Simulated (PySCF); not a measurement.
**GaH3F− ([GaFH3]-): levels of theory compared**

Wanted: a comparison of 6 runs (B2PLYP/STO-6G, PBE/STO-6G, MP2/STO-6G, BCCD(T)/STO-6G, CCSDT(Q)/STO-6G, QCISD(T)/STO-6G) of GaH3F− ([GaFH3]-). Input form: a Python script.

Program for the calculation: PySCF 2.14.0.

16 further runs of the same task are left out: 8 that didn't finish, 8 set aside as unsound or not needed.

### Step 1. Starting point

The species is GaH3F− (5 atoms), meant as a singlet with charge -1. SMILES: `[H][Ga-]([H])([H])[F]`. The Ga1–H5 distance was set to 1.866 Å, away from the relaxed value.

Bond lengths: Ga1–F2 1.780 Å, Ga1–H3 1.555 Å, Ga1–H4 1.553 Å. Angles: F2–Ga1–H3 106.3°, F2–Ga1–H4 106.5°, H3–Ga1–H4 112.2°.

### Step 2. A single-point energy at B2PLYP/STO-6G (run 1)

Input file input.py:

```python
from pyscf import gto, dft, mp

mol = gto.Mole()
mol.atom = '''
Ga     0.147231     0.258782    -0.002270
F      0.160951     0.238952     1.777270
H      1.635901     0.269532    -0.450230
H     -0.602819     1.552072    -0.424360
H     -0.745820    -1.288010    -0.541120
'''
mol.max_memory = 1860
mol.spin = 0
mol.charge = -1
mol.basis = 'sto-6g'
mol.verbose = 3
mol.build()

mf = dft.RKS(mol, xc='0.53*HF + 0.47*B88, 0.73*LYP')
mf.conv_tol = 1e-10
mf.grids.level = 5
mf.kernel()
if not mf.converged:
    mf = mf.newton().run(mf.mo_coeff, mf.mo_occ)

pt = mp.MP2(mf, frozen=10).run()
etot = mf.e_tot + 0.27 * pt.e_corr
print('PT2 part  %.8f' % (0.27 * pt.e_corr))
print('E(%s) = %.9f' % ('B2PLYP', etot))
```

Run with:

```sh
$ OMP_NUM_THREADS=1 python input.py
```

The log of the run:

```text
converged SCF energy = -2014.52110478732
E(RMP2) = -2014.64924521281  E_corr = -0.128140425491568
E(SCS-RMP2) = -2014.65560396639  E_corr = -0.134499179070148
PT2 part  -0.03459791
E(B2PLYP) = -2014.555702702
```

It took 5.1 s on 1 thread of Arm Neoverse V2, shared host; peak memory 0.23 GiB.

### Step 3. A single-point energy at PBE/STO-6G (run 2)

Input file calc.py:

```python
from pyscf import gto, dft

molecule = gto.M(
    atom='''
Ga   0.147231   0.258782  -0.002270
F    0.160951   0.238952   1.777270
H    1.635901   0.269532  -0.450230
H   -0.602819   1.552072  -0.424360
H   -0.745820  -1.288010  -0.541120
''',
    verbose=4,
    basis='sto-6g',
    max_memory=1860,
    charge=-1,
)

ks = dft.RKS(molecule, xc='pbe')
ks.conv_tol = 1e-10
ks.grids.level = 5
ks.kernel()
if not ks.converged:
    ks = ks.newton().run(ks.mo_coeff, ks.mo_occ)

e_final = ks.e_tot
print('E = %.10f Eh' % e_final)
```

Run with:

```sh
$ OMP_NUM_THREADS=1 python calc.py
```

The log of the run:

```text
PySCF version 2.14.0

[INPUT] num. atoms = 5
[INPUT] num. electrons = 44
[INPUT] charge = -1
[INPUT] spin (= nelec alpha-beta = 2S) = 0
[INPUT] symmetry False subgroup None
[INPUT] Mole.unit = angstrom
[INPUT] Symbol           X                Y                Z      unit          X                Y                Z       unit  Magmom
[INPUT]  1 Ga     0.147231000000   0.258782000000  -0.002270000000 AA    0.278226267046   0.489027105967  -0.004289678303 Bohr   0.0
[INPUT]  2 F      0.160951000000   0.238952000000   1.777270000000 AA    0.304153309475   0.451553836917   3.358553549406 Bohr   0.0
[INPUT]  3 H      1.635901000000   0.269532000000  -0.450230000000 AA    3.091404856902   0.509341661806  -0.850811393063 Bohr   0.0
[INPUT]  4 H     -0.602819000000   1.552072000000  -0.424360000000 AA   -1.139162812684   2.932991005606  -0.801924178220 Bohr   0.0
[INPUT]  5 H     -0.745820000000  -1.288010000000  -0.541120000000 AA   -1.409395538223  -2.433986145701  -1.022568600525 Bohr   0.0

[... 44 lines left out ...]
WARN: HOMO 0.798427025206976 == LUMO 0.798736530254012
[... 26 lines left out ...]
converged SCF energy = -2014.61708802416
E = -2014.6170880242 Eh
```

Wall time 5.1 s (1 thread of Arm Neoverse V2, shared host); peak memory 0.23 GiB.

Runs 3 to 5 aren't shown in full; the table further down has their settings and results.

### Step 4. A single-point energy at QCISD(T)/STO-6G (run 6)

Input file input.xyz:

```xyz
5
FGaH3
Ga     0.147231     0.258782    -0.002270
F      0.160951     0.238952     1.777270
H      1.635901     0.269532    -0.450230
H     -0.602819     1.552072    -0.424360
H     -0.745820    -1.288010    -0.541120
```

Input file input.py:

```python
from pyscf import gto, cc

molecule = gto.M(
    atom='input.xyz',
    max_memory=1860,
    charge=-1,
    verbose=4,
    basis='sto-6g',
)

mf = molecule.RHF()
mf.conv_tol = 1e-10
mf.kernel()
if not mf.converged:
    mf = mf.newton().run(mf.mo_coeff, mf.mo_occ)

mycc = cc.QCISD(mf, frozen=10)
mycc.kernel()
e_t = mycc.qcisd_t()
e_tot = mycc.e_tot + e_t
print(f'total energy: {e_tot:.8f} hartree')
```

Run with:

```sh
$ OMP_NUM_THREADS=1 python input.py
```

The log of the run:

```text
PySCF version 2.14.0

[INPUT] num. atoms = 5
[INPUT] num. electrons = 44
[INPUT] charge = -1
[INPUT] spin (= nelec alpha-beta = 2S) = 0
[INPUT] symmetry False subgroup None
[INPUT] Mole.unit = angstrom
[INPUT] Symbol           X                Y                Z      unit          X                Y                Z       unit  Magmom
[INPUT]  1 Ga     0.147231000000   0.258782000000  -0.002270000000 AA    0.278226267046   0.489027105967  -0.004289678303 Bohr   0.0
[INPUT]  2 F      0.160951000000   0.238952000000   1.777270000000 AA    0.304153309475   0.451553836917   3.358553549406 Bohr   0.0
[INPUT]  3 H      1.635901000000   0.269532000000  -0.450230000000 AA    3.091404856902   0.509341661806  -0.850811393063 Bohr   0.0
[INPUT]  4 H     -0.602819000000   1.552072000000  -0.424360000000 AA   -1.139162812684   2.932991005606  -0.801924178220 Bohr   0.0
[INPUT]  5 H     -0.745820000000  -1.288010000000  -0.541120000000 AA   -1.409395538223  -2.433986145701  -1.022568600525 Bohr   0.0

[... 48 lines left out ...]
converged SCF energy = -2013.21818670959
[... 11 lines left out ...]
Init t2, MP2 energy = -2013.28437737183  E_corr(MP2) -0.0661906622440761
[... 18 lines left out ...]
QCISD converged
[... 2 lines left out ...]
total energy: -2013.32099945 hartree
```

It took 1.3 s on 1 thread of Arm Neoverse V2, shared host; peak memory 0.12 GiB.

### Step 5. The series

```
run            level  frozen core orbitals  integration grid   energy (Eh)  HOMO energy (eV)  LUMO energy (eV)  HOMO–LUMO gap (eV)  wall time
  1    B2PLYP/STO-6G                    10                 5  -2014.555703              5.57             15.27                9.70      5.1 s
  2       PBE/STO-6G                     –                 5  -2014.617088              9.88             12.13                2.26      5.1 s
  3       MP2/STO-6G                    10                 –  -2013.284377              1.49             18.42               16.93      1.1 s
  4   BCCD(T)/STO-6G                    10                 –  -2013.318534                 –                 –                   –      1.8 s
  5  CCSDT(Q)/STO-6G                    10                 –  -2013.322855              1.49             18.42               16.93        6 s
  6  QCISD(T)/STO-6G                    10                 –  -2013.320999              1.49             18.42               16.93      1.3 s
```

### Step 6. Results

```
                                                    quantity           value
                                         run 6: total energy  -2013.32100 Eh
                  run 6: HOMO energy (Hartree–Fock orbitals)         1.49 eV
                  run 6: LUMO energy (Hartree–Fock orbitals)        18.42 eV
run 6: HOMO–LUMO gap (to an unbound level, set by the basis)        16.93 eV
         run 6: correlation energy (10 core orbitals frozen)      -102.8 mEh
                                       run 6: (T) correction       -7.78 mEh
                                        run 6: T1 diagnostic           0.028
```

What this shows: Totals of different functionals can't be ranked against each other. In runs 1, 2, 3, 5, 6 the HOMO lies above zero, so the outermost electron may be held by the basis alone. In runs 1, 2, 3, 4, 5, 6 the basis is minimal, so the values are rough. All runs together took 20 s, the longest 6 s.
